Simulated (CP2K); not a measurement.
# CH3BO2S (SMILES OC1(O)BS1): MNDO

Aim: the vertical ionisation energy of CH3BO2S at MNDO, from 2 runs. 

The results are computed with CP2K 2026.2.

5 further runs of the same task are left out: 3 that didn't finish, 2 set aside as unsound or not needed.

**1. Starting point**

CH3BO2S: 8 atoms, total charge 0, spin state singlet. As SMILES, `OC1(O)BS1`. Geometry: relaxed at GFN2-xTB. This is one conformer, not always the lowest.

Bond lengths: O1–C2 1.351 Å, C2–O3 1.350 Å, C2–B4 1.537 Å, B4–S5 1.723 Å, O1–H6 0.964 Å, O3–H7 0.964 Å, B4–H8 1.157 Å. Angles: O1–C2–O3 108.6°, O1–C2–B4 125.5°, O3–C2–B4 125.8°, C2–B4–S5 79.7°, C2–O1–H6 111.3°, C2–O3–H7 111.3°, C2–B4–H8 142.0°, S5–B4–H8 138.4°. A long bond or contact: C2–S5 2.093 Å.

**2. Energy and forces at MNDO**

The input, molecule.inp:

```
&GLOBAL
    PROJECT_NAME molecule
    RUN_TYPE ENERGY_FORCE
    PRINT_LEVEL MEDIUM
&END GLOBAL

&FORCE_EVAL
    METHOD Quickstep
    &DFT
        CHARGE 0
        MULTIPLICITY 1
        ! Quickstep
        &QS
            METHOD MNDO
            EPS_DEFAULT 1.0E-10
            &SE
                &COULOMB
                    CUTOFF [angstrom] 50
                    RC_RANGE [angstrom] 0
                &END COULOMB
                &EXCHANGE
                    CUTOFF [angstrom] 50
                    RC_RANGE [angstrom] 0
                &END EXCHANGE
            &END SE
        &END QS
        &POISSON
            PERIODIC NONE
            POISSON_SOLVER ANALYTIC
        &END POISSON
        &SCF
            SCF_GUESS ATOMIC
            EPS_SCF 1.0E-07
            MAX_SCF 50
            &OT ON
                MINIMIZER DIIS
                PRECONDITIONER FULL_ALL
            &END OT
            &OUTER_SCF
                EPS_SCF 1.0E-07
                MAX_SCF 5
            &END OUTER_SCF
        &END SCF
        &PRINT
            &MOMENTS
                PERIODIC F
                REFERENCE COM
                MAX_MOMENT 1
            &END MOMENTS
            &MO_CUBES
                NLUMO 3
                NHOMO -1
                WRITE_CUBE F
            &END MO_CUBES
            &HIRSHFELD OFF
            &END HIRSHFELD
        &END PRINT
    &END DFT
    ! structure
    &SUBSYS
        &CELL
            ABC [angstrom] 13.3 13.3 12.5
            PERIODIC NONE
        &END CELL
        &COORD
            O     -0.381600     1.397460     0.708340
            C      0.179810     0.260100     0.243070
            O      1.501620     0.289020     0.517390
            B     -0.576840    -0.908330    -0.407820
            S     -0.172020     0.014790    -1.805120
            H     -1.340440     1.379610     0.610000
            H      1.926130    -0.544820     0.284980
            H     -1.136660    -1.887830    -0.150850
        &END COORD
        &TOPOLOGY
            &CENTER_COORDINATES
            &END CENTER_COORDINATES
        &END TOPOLOGY
    &END SUBSYS
    ! extra output
    &PRINT
        &FORCES ON
        &END FORCES
    &END PRINT
&END FORCE_EVAL
```

Started as:

```bash
$ OMP_NUM_THREADS=1 cp2k.psmp -i molecule.inp -o molecule.out
```

Log:

```text
CP2K| version string:                                       CP2K version 2026.2
[...]
 GLOBAL| Method name                                                        CP2K
[...]
 GLOBAL| Run type                                                   ENERGY_FORCE
[...]
                             - Atoms:                                          8
[...]
                             - Spherical basis functions:                     23
[...]
 Number of electrons:                                                         28
[...]
     1 OT DIIS     0.15E+00    0.0     0.36861737       -35.3458275484 -3.53E+01
[...]
     6 OT DIIS     0.15E+00    0.0     0.00000006       -40.9101500795 -4.68E-12
  *** SCF run converged in     6 steps ***
  Core-core repulsion energy [eV]:                           1996.65929053414789
  Core Hamiltonian energy [eV]:                             -1818.32334537701286
  Two-electron integral energy [eV]:                        -2583.11548519916187
  Electronic energy [eV]:                                   -3109.88108797659379
  Total energy [eV]:                                        -1113.22179744244568
  Atomic reference energy [eV]:                              1110.40267605850704
  Heat of formation [kcal/mol]:                               -65.01048866901310
[...]
 SE_DIPOLE| Moment [Debye]          0.64140332       1.46373323      -2.12704332
 SE_DIPOLE| Derivative [a.u.]       0.00000000       0.00000000       0.00000000
 *** WARNING in qs_scf_post_se.F:140 :: Printing of MO cube files not ***
 *** implemented for Semi-Empirical method.                           ***
 ENERGY| Total FORCE_EVAL ( QS ) energy [hartree]            -40.910150079495004
 FORCES| Atomic forces [hartree/bohr]
 FORCES|   Atom     x               y               z               |f|
 FORCES|      1 -1.13951486E-02  4.58603717E-03  4.33937388E-03   1.30273295E-02
 FORCES|      2 -3.63967255E-03 -3.77555498E-03 -7.85997430E-03   9.44887441E-03
 FORCES|      3  1.06104264E-02 -8.19170683E-03  2.41646064E-03   1.36207376E-02
 FORCES|      4  6.06670998E-03  2.15142571E-02 -6.47642666E-02   6.85133450E-02
 FORCES|      5 -1.51560375E-02 -3.44678889E-02  5.08344820E-02   6.32604568E-02
 FORCES|      6  1.31257817E-02  2.72421991E-03  3.91074195E-03   1.39642909E-02
 FORCES|      7 -3.40748456E-03  1.24528831E-02  5.41754212E-03   1.40012503E-02
 FORCES|      8  3.79542517E-03  5.15775344E-03  5.70564023E-03   8.57682944E-03
 FORCES| Sum     2.77555756E-16 -1.76247905E-15 -2.96637714E-16
 FORCES| Total atomic force                                       1.80869111E-15
[...]
```

Wall time 1.6 s (1 thread of Intel Xeon Platinum 8375C at 2.90GHz (Ice Lake), shared host); peak memory 0.19 GiB.

**3. The doublet cation at the same level**

The input, job.inp:

```
&GLOBAL
    PROJECT_NAME job
    RUN_TYPE ENERGY_FORCE
    PRINT_LEVEL MEDIUM
&END
&FORCE_EVAL
    METHOD QS
    &DFT
        CHARGE 1
        MULTIPLICITY 2
        UNRESTRICTED_KOHN_SHAM T
        &QS
            METHOD MNDO
            EPS_DEFAULT 1.0E-10
            &SE
                &COULOMB
                    CUTOFF [angstrom] 50
                    RC_RANGE [angstrom] 0
                &END
                &EXCHANGE
                    CUTOFF [angstrom] 50
                    RC_RANGE [angstrom] 0
                &END
            &END
        &END
        &POISSON
            PERIODIC NONE
            POISSON_SOLVER ANALYTIC
        &END
        &SCF
            SCF_GUESS ATOMIC
            EPS_SCF 1.0E-07
            MAX_SCF 100
            ADDED_MOS 4
            &DIAGONALIZATION
                ALGORITHM STANDARD
            &END
            &MIXING
                METHOD DIRECT_P_MIXING
                ALPHA 0.4
            &END
        &END
        &PRINT
            &MOMENTS
                PERIODIC F
                REFERENCE COM
                MAX_MOMENT 1
            &END
            &MO ON
                ENERGIES T
                OCCUPATION_NUMBERS T
                NDIGITS 6
                &EACH
                    QS_SCF 0
                &END
                ADD_LAST NUMERIC
            &END
            &HIRSHFELD OFF
            &END
        &END
    &END
    &SUBSYS
        &CELL
            ABC 13.3 13.3 12.5
            PERIODIC NONE
        &END
        &COORD
            O     -0.381600     1.397460     0.708340
            C      0.179810     0.260100     0.243070
            O      1.501620     0.289020     0.517390
            B     -0.576840    -0.908330    -0.407820
            S     -0.172020     0.014790    -1.805120
            H     -1.340440     1.379610     0.610000
            H      1.926130    -0.544820     0.284980
            H     -1.136660    -1.887830    -0.150850
        &END
        &TOPOLOGY
            &CENTER_COORDINATES
            &END
        &END
    &END
    &PRINT
        &FORCES ON
        &END
    &END
&END
```

Started as:

```bash
$ OMP_NUM_THREADS=1 cp2k.psmp -i job.inp > job.out 2>&1
```

Log:

```text
CP2K| version string:                                       CP2K version 2026.2
[...]
 GLOBAL| Method name                                                        CP2K
[...]
 GLOBAL| Run type                                                   ENERGY_FORCE
[...]
                             - Atoms:                                          8
[...]
                             - Spherical basis functions:                     23
[...]
 Number of electrons:                                                         14
[...]
     1 P_Mix/Diag. 0.40E+00    0.0     0.39493368       -33.6181918269 -3.36E+01
[...]
    33 DIIS/Diag.  0.98E-07    0.0     0.00000007       -40.5811341044 -9.24E-14
  *** SCF run converged in    33 steps ***
  Core-core repulsion energy [eV]:                           1996.65929053414789
  Core Hamiltonian energy [eV]:                             -1770.05673345514401
  Two-electron integral energy [eV]:                        -2661.74274905699394
  Electronic energy [eV]:                                   -3100.92810798364098
  Total energy [eV]:                                        -1104.26881744949287
  Atomic reference energy [eV]:                              1110.40267605850704
  Heat of formation [kcal/mol]:                               141.45015105434592
[...]
 SE_DIPOLE| Moment [Debye]          1.49261049       2.66146553      -0.70987106
 SE_DIPOLE| Derivative [a.u.]       0.00000000       0.00000000       0.00000000
 ENERGY| Total FORCE_EVAL ( QS ) energy [hartree]            -40.581134104410310
 FORCES| Atomic forces [hartree/bohr]
 FORCES|   Atom     x               y               z               |f|
 FORCES|      1  9.28978883E-03 -3.13663354E-02 -1.17538172E-02   3.47606011E-02
 FORCES|      2  3.45760526E-02  4.46435411E-02  8.78746102E-02   1.04453321E-01
 FORCES|      3 -3.28454568E-02 -6.43519741E-03 -7.15862072E-03   3.42269141E-02
 FORCES|      4  1.67611437E-03  1.64359250E-02 -7.85248384E-02   8.02439981E-02
 FORCES|      5 -2.55602090E-02 -4.15877324E-02 -1.09774577E-02   5.00336721E-02
 FORCES|      6  4.96911871E-03  9.10167906E-03  5.45407198E-03   1.17166379E-02
 FORCES|      7  6.25073729E-03  8.35470960E-03  5.14190108E-03   1.16323702E-02
 FORCES|      8  1.64385401E-03  8.53410296E-04  9.94415070E-03   1.01151717E-02
 FORCES| Sum     3.88578059E-16 -5.41233725E-16  4.33680869E-17
 FORCES| Total atomic force                                       6.67688283E-16
[...]
```

Run time: 1.2 s. Hardware: 1 thread of Intel Xeon Platinum 8375C at 2.90GHz (Ice Lake), shared host; peak memory 0.18 GiB.

**4. What came out**

Level: MNDO.

```
                                                  quantity           value
                             singlet CH3BO2S: total energy    -40.91015 Eh
                            singlet CH3BO2S: dipole moment          2.66 D
singlet CH3BO2S: heat of formation at this unrelaxed shape  -65.0 kcal/mol
                 singlet CH3BO2S: largest force on an atom      3.523 eV/Å
                              doublet cation: total energy    -40.58113 Eh
        doublet cation: HOMO energy (highest over α and β)       -16.56 eV
         doublet cation: LUMO energy (lowest over α and β)        -8.59 eV
 doublet cation: heat of formation at this unrelaxed shape  141.5 kcal/mol
                  doublet cation: largest force on an atom      5.371 eV/Å
        vertical ionisation energy (to the doublet cation)        8.953 eV
```

What this shows: Removing an electron at fixed nuclei costs 8.95 eV (206 kcal/mol). The largest force (singlet CH3BO2S) is 3.52 eV/Å: the shape isn't a stationary point for this species at this level.
